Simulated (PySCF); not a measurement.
# Ways to converge the SCF of PdF3 (quartet)

The same problem is solved with other solver options, one edit a run.

Computed with PySCF 2.14.0. Level: each script names its method and basis.

4 further runs of the same task are left out: 4 that didn't finish.

### Step 1. Where the work starts

PdF3 (quartet): 4 atoms, charge 0, spin multiplicity 4.

Bond lengths: Pd1–F2 1.887 Å, Pd1–F3 1.836 Å, Pd1–F4 1.836 Å. Angles: F2–Pd1–F3 109.5°, F2–Pd1–F4 109.5°, F3–Pd1–F4 140.9°.

### Step 2. The run that the others are compared with

Contents of input.py:

```python
from pyscf import gto, scf, mp

mol = gto.M(
    atom='Pd -0.0818 0 0; F 1.805 -0.0001 0; F -0.6954 1.7303 0; F -0.6955 -1.7303 0',
    basis='crenbl',
    ecp={'Pd': 'crenbl', 'F': 'crenbl'},
    charge=0,
    spin=3,
    verbose=4,
)
mf = scf.UHF(mol)
mf.kernel()
mp.MP2(mf).kernel()
mf.dip_moment()
print('orbital energies (hartree):', [e[max(0, n-3):n+3].round(4) for e, n in zip(mf.mo_energy, mol.nelec)])
```

Launch:

```bash
$ OMP_NUM_THREADS=1 python input.py
```

The log of this run is left out.

Base result: E(SCF) = -197.944068 Eh, E(MP2) − E(SCF) = -0.68543 Eh, ⟨S²⟩ = 3.789, μ = 1.30 D (of the SCF density).

No search for the lowest state was made; open d or f shells can end in a higher solution. The quartet is typed in the script; nothing here shows that it is the ground state.

### Step 3. Damping 0.5

Variant 1 changes damping: none → 0.5.

Changes to input.py since step 2:

```diff
@@ -11,2 +11,4 @@
 mf = scf.UHF(mol)
+mf.damp = 0.5
+mf.diis_start_cycle = 8
 mf.kernel()
```

Launch:

```bash
$ OMP_NUM_THREADS=1 python input.py
```

The program printed:

```text
PySCF version 2.14.0

[INPUT] verbose = 4
[INPUT] num. atoms = 4
[INPUT] num. electrons = 39
[INPUT] charge = 0
[INPUT] spin (= nelec alpha-beta = 2S) = 3
[INPUT] symmetry False subgroup None
[INPUT] Mole.unit = angstrom
[INPUT] Symbol           X                Y                Z      unit          X                Y                Z       unit  Magmom
[INPUT]  1 Pd    -0.081800000000   0.000000000000   0.000000000000 AA   -0.154579596989   0.000000000000   0.000000000000 Bohr   0.0
[INPUT]  2 F      1.805000000000  -0.000100000000   0.000000000000 AA    3.410955654840  -0.000188972612   0.000000000000 Bohr   0.0
[INPUT]  3 F     -0.695400000000   1.730300000000   0.000000000000 AA   -1.314115547023   3.269793113335   0.000000000000 Bohr   0.0
[INPUT]  4 F     -0.695500000000  -1.730300000000   0.000000000000 AA   -1.314304519635  -3.269793113335   0.000000000000 Bohr   0.0

nuclear repulsion = 132.522295839452
number of shells = 38
number of NR pGTOs = 88
number of NR cGTOs = 88
basis = crenbl
ecp = {'Pd': 'crenbl', 'F': 'crenbl'}

******** <class 'pyscf.scf.uhf.UHF'> ********
method = UHF
initial guess = minao
damping factor = 0.5
level_shift factor = 0
DIIS = <class 'pyscf.scf.diis.CDIIS'>
diis_start_cycle = 8
diis_space = 8
diis_damp = 0
SCF conv_tol = 1e-09
SCF conv_tol_grad = None
SCF max_cycles = 50
direct_scf = True
direct_scf_tol = 1e-13
number electrons alpha = 21  beta = 18
Set gradient conv threshold to 3.16228e-05
init E= -156.56438934436
[... the frontier-level lines of each cycle are left out ...]

cycle= 1 E= -197.542009539574  delta_E=  -41  |g|= 1.18  |ddm|= 4.03
cycle= 2 E= -197.849929224096  delta_E= -0.308  |g|= 0.565  |ddm|= 0.449
cycle= 3 E= -197.901341244582  delta_E= -0.0514  |g|= 0.263  |ddm|= 0.204
cycle= 4 E= -197.918305133894  delta_E= -0.017  |g|= 0.156  |ddm|= 0.103
cycle= 5 E= -197.927200488109  delta_E= -0.0089  |g|= 0.0971  |ddm|= 0.0793
cycle= 6 E= -197.932324040581  delta_E= -0.00512  |g|= 0.0656  |ddm|= 0.0591
cycle= 7 E= -197.935477462855  delta_E= -0.00315  |g|= 0.0477  |ddm|= 0.0452
cycle= 8 E= -197.939143405721  delta_E= -0.00367  |g|= 0.0277  |ddm|= 0.0704
cycle= 9 E= -197.940858627509  delta_E= -0.00172  |g|= 0.0202  |ddm|= 0.0422
cycle= 10 E= -197.942790288391  delta_E= -0.00193  |g|= 0.012  |ddm|= 0.0709
cycle= 11 E= -197.943181078095  delta_E= -0.000391  |g|= 0.0104  |ddm|= 0.0203
cycle= 12 E= -197.94378314089  delta_E= -0.000602  |g|= 0.00504  |ddm|= 0.0477
cycle= 13 E= -197.943979778563  delta_E= -0.000197  |g|= 0.00378  |ddm|= 0.0311
cycle= 14 E= -197.944035070316  delta_E= -5.53e-05  |g|= 0.00233  |ddm|= 0.0153
cycle= 15 E= -197.944057432077  delta_E= -2.24e-05  |g|= 0.00123  |ddm|= 0.0115
cycle= 16 E= -197.944063101873  delta_E= -5.67e-06  |g|= 0.000794  |ddm|= 0.00485
cycle= 17 E= -197.944066343836  delta_E= -3.24e-06  |g|= 0.000504  |ddm|= 0.00307
cycle= 18 E= -197.944067934186  delta_E= -1.59e-06  |g|= 0.000268  |ddm|= 0.00247
cycle= 19 E= -197.944068349357  delta_E= -4.15e-07  |g|= 0.000122  |ddm|= 0.00145
cycle= 20 E= -197.944068426842  delta_E= -7.75e-08  |g|= 5.8e-05  |ddm|= 0.000599
cycle= 21 E= -197.944068439773  delta_E= -1.29e-08  |g|= 3.18e-05  |ddm|= 0.00019
cycle= 22 E= -197.944068444808  delta_E= -5.03e-09  |g|= 1.26e-05  |ddm|= 0.000166
cycle= 23 E= -197.944068445202  delta_E= -3.94e-10  |g|= 4.99e-06  |ddm|= 4.67e-05
Extra cycle  E= -197.944068445244  delta_E= -4.22e-11  |g|= 3.4e-06  |ddm|= 6.18e-06
converged SCF energy = -197.944068445244  <S^2> = 3.7894184  2S+1 = 4.0196609

******** <class 'pyscf.mp.ump2.UMP2'> ********
nocc = (np.int64(21), np.int64(18)), nmo = (88, 88)
E(UMP2) = -198.629505028204  E_corr = -0.685436582960184
E(SCS-UMP2) = -198.586901388273  E_corr = -0.642832943029188
E_corr(same-spin) = -0.207335719065038
E_corr(oppo-spin) = -0.478100863895146
Dipole moment(X, Y, Z, Debye): -1.29530,  0.00035, -0.00000
orbital energies (hartree): [array([-0.639 , -0.6138, -0.5845,  0.0321,  0.0424,  0.0712]), array([-0.5992, -0.5852, -0.5542, -0.0768, -0.0741, -0.0652])]
```

It took 5.6 s on 1 thread of Arm Neoverse N1, shared host.

Result: E(SCF) = -197.944068 Eh (no change), 23 cycles, E(MP2) − E(SCF) = -0.68544 Eh, ⟨S²⟩ = 3.789, μ = 1.30 D (of the SCF density).

The script also starts DIIS later, which adds to the count of cycles.

### Step 4. Smearing width 0.001 hartree

Variant 2 changes smearing width: none → 0.001 hartree; step after the SCF: mp2 → none.

Changes to input.py since step 2:

```diff
@@ -1,2 +1,2 @@
-from pyscf import gto, scf, mp
+from pyscf import gto, scf
 
@@ -11,4 +11,4 @@
 mf = scf.UHF(mol)
+mf = scf.addons.smearing_(mf, sigma=0.001, method='fermi')
 mf.kernel()
-mp.MP2(mf).kernel()
 mf.dip_moment()
```

Launch:

```bash
$ OMP_NUM_THREADS=1 python input.py
```

The program printed:

```text
[... 22 set-up lines left out, the same as in an earlier log ...]
******** <class 'pyscf.scf.smearing.SmearingUHF'> ********
method = SmearingUHF
[... 1 set-up line left out, the same as in an earlier log ...]
damping factor = 0
[... 2 set-up lines left out, the same as in an earlier log ...]
diis_start_cycle = 1
[... 9 set-up lines left out, the same as in an earlier log ...]
init E= -156.56438934436
    sigma = 0.001  Optimized mu = -0.748492711375  entropy = 1.38629436112
    Total E(T) = -197.537617295835  Free energy = -197.539003590196  E0 = -197.538310443016
cycle= 1 E= -197.537617295835  delta_E=  -41  |g|= 1.75  |ddm|= 4.01
    sigma = 0.001  Optimized mu = -0.185277251268  entropy = 1.38629436112
    Total E(T) = -197.629613990667  Free energy = -197.631000285028  E0 = -197.630307137847
cycle= 2 E= -197.629613990667  delta_E= -0.092  |g|= 1.46  |ddm|= 0.654
    sigma = 0.001  Optimized mu = -0.383242441405  entropy = 1.38629436112
    Total E(T) = -197.763135885519  Free energy = -197.76452217988  E0 = -197.7638290327
cycle= 3 E= -197.763135885519  delta_E= -0.134  |g|= 0.538  |ddm|= 0.496
    sigma = 0.001  Optimized mu = -0.368107288574  entropy = 1.38629436112
    Total E(T) = -197.788890952123  Free energy = -197.790277246484  E0 = -197.789584099304
cycle= 4 E= -197.788890952123  delta_E= -0.0258  |g|= 0.194  |ddm|= 0.135
    sigma = 0.001  Optimized mu = -0.364053191427  entropy = 1.38629436112
    Total E(T) = -197.792541111243  Free energy = -197.793927405604  E0 = -197.793234258424
cycle= 5 E= -197.792541111243  delta_E= -0.00365  |g|= 0.0423  |ddm|= 0.0591
    sigma = 0.001  Optimized mu = -0.367419364335  entropy = 1.38629436112
    Total E(T) = -197.793417754745  Free energy = -197.794804049107  E0 = -197.794110901926
cycle= 6 E= -197.793417754745  delta_E= -0.000877  |g|= 0.0548  |ddm|= 0.0379
    sigma = 0.001  Optimized mu = -0.369695886294  entropy = 1.38629436112
    Total E(T) = -197.793661131385  Free energy = -197.795047425746  E0 = -197.794354278565
cycle= 7 E= -197.793661131385  delta_E= -0.000243  |g|= 0.00978  |ddm|= 0.0146
    sigma = 0.001  Optimized mu = -0.371087149532  entropy = 1.38629436112
    Total E(T) = -197.793782209134  Free energy = -197.795168503495  E0 = -197.794475356314
cycle= 8 E= -197.793782209134  delta_E= -0.000121  |g|= 0.00338  |ddm|= 0.0142
    sigma = 0.001  Optimized mu = -0.37113834449  entropy = 1.38629436112
    Total E(T) = -197.793796855328  Free energy = -197.795183149689  E0 = -197.794490002508
cycle= 9 E= -197.793796855328  delta_E= -1.46e-05  |g|= 0.00109  |ddm|= 0.00633
    sigma = 0.001  Optimized mu = -0.371213762533  entropy = 1.38629436112
    Total E(T) = -197.793800248772  Free energy = -197.795186543133  E0 = -197.794493395952
cycle= 10 E= -197.793800248772  delta_E= -3.39e-06  |g|= 0.00068  |ddm|= 0.00263
    sigma = 0.001  Optimized mu = -0.371205777126  entropy = 1.38629436112
    Total E(T) = -197.793803140063  Free energy = -197.795189434424  E0 = -197.794496287243
cycle= 11 E= -197.793803140063  delta_E= -2.89e-06  |g|= 0.000364  |ddm|= 0.00337
    sigma = 0.001  Optimized mu = -0.371209464446  entropy = 1.38629436112
    Total E(T) = -197.793804296705  Free energy = -197.795190591066  E0 = -197.794497443886
cycle= 12 E= -197.793804296705  delta_E= -1.16e-06  |g|= 0.000366  |ddm|= 0.00279
    sigma = 0.001  Optimized mu = -0.371188926845  entropy = 1.38629436112
    Total E(T) = -197.793804449182  Free energy = -197.795190743544  E0 = -197.794497596363
cycle= 13 E= -197.793804449182  delta_E= -1.52e-07  |g|= 0.000224  |ddm|= 0.000692
    sigma = 0.001  Optimized mu = -0.371167376847  entropy = 1.38629436112
    Total E(T) = -197.793804503574  Free energy = -197.795190797935  E0 = -197.794497650754
cycle= 14 E= -197.793804503574  delta_E= -5.44e-08  |g|= 0.000289  |ddm|= 0.000425
    sigma = 0.001  Optimized mu = -0.371155627796  entropy = 1.38629436112
    Total E(T) = -197.793804515902  Free energy = -197.795190810264  E0 = -197.794497663083
cycle= 15 E= -197.793804515902  delta_E= -1.23e-08  |g|= 5.39e-05  |ddm|= 0.000235
    sigma = 0.001  Optimized mu = -0.371149609786  entropy = 1.38629436112
    Total E(T) = -197.793804517193  Free energy = -197.795190811555  E0 = -197.794497664374
cycle= 16 E= -197.793804517193  delta_E= -1.29e-09  |g|= 7.9e-06  |ddm|= 6.89e-05
    sigma = 0.001  Optimized mu = -0.371148487486  entropy = 1.38629436112
    Total E(T) = -197.793804517296  Free energy = -197.795190811657  E0 = -197.794497664477
cycle= 17 E= -197.793804517296  delta_E= -1.03e-10  |g|= 6.63e-06  |ddm|= 1.46e-05
    sigma = 0.001  Optimized mu = -0.371149313233  entropy = 1.38629436112
    Total E(T) = -197.793804517322  Free energy = -197.795190811683  E0 = -197.794497664502
Extra cycle  E= -197.793804517322  delta_E= -2.55e-11  |g|= 4.74e-06  |ddm|= 4.76e-06
converged SCF energy = -197.793804517322  <S^2> = -1.0658141e-14  2S+1 = 1
Dipole moment(X, Y, Z, Debye): -2.06603,  0.00059,  0.00000
orbital energies (hartree): [array([-0.5653, -0.3711, -0.0869,  0.0476,  0.0491,  0.0778]), array([-0.6163, -0.605 , -0.5973, -0.5653, -0.3711, -0.0869])]
```

It took 3.2 s on 1 thread of Arm Neoverse N1, shared host.

Result: E(SCF) = -197.793805 Eh, ⟨S²⟩ = 0.000, μ = 2.07 D.

Smearing with one chemical potential does not keep the typed spin. The energy is that at the smeared occupations, without the entropy term. Smearing with one chemical potential need not keep the typed spin, and ⟨S²⟩ has no meaning at fractional occupations. Both spins end with the same levels: the smearing has lost the typed open shell.

### Step 5. Comparison

```tsv
run	E(SCF) (hartree)	from base (eV)	cycles	gap, α spin (eV)	SCF dipole (D)	after the SCF
base	-197.944068	0	20	16.78	1.30	MP2 correlation -18.652 eV
damping 0.5	-197.944068	0.0000	23	16.78	1.30	MP2 correlation -18.652 eV
smearing width 0.001 hartree	-197.793805	not comparable	17	n/a	2.07	n/a
```

Wall time on 1 thread of Arm Neoverse N1, shared host, start-up included: base 5.4 s; damping 0.5 5.6 s; smearing width 0.001 hartree 3.2 s.

Distance from each run's final energy (log10 hartree) by cycle:

```tsv
run	cycle 1	cycle 2	cycle 3	cycle 5	cycle 8	cycle 12
base	-0.4	-0.6	-1.5	-2.1	-3.1	-5.1
damping 0.5	-0.4	-1.0	-1.4	-1.8	-2.3	-3.5
smearing width 0.001 hartree	-0.6	-0.8	-1.5	-2.9	-4.7	-6.7
```

With damping 0.5 the SCF ends at the base energy. The base needs 20 cycles and the run with damping 0.5 needs 23.
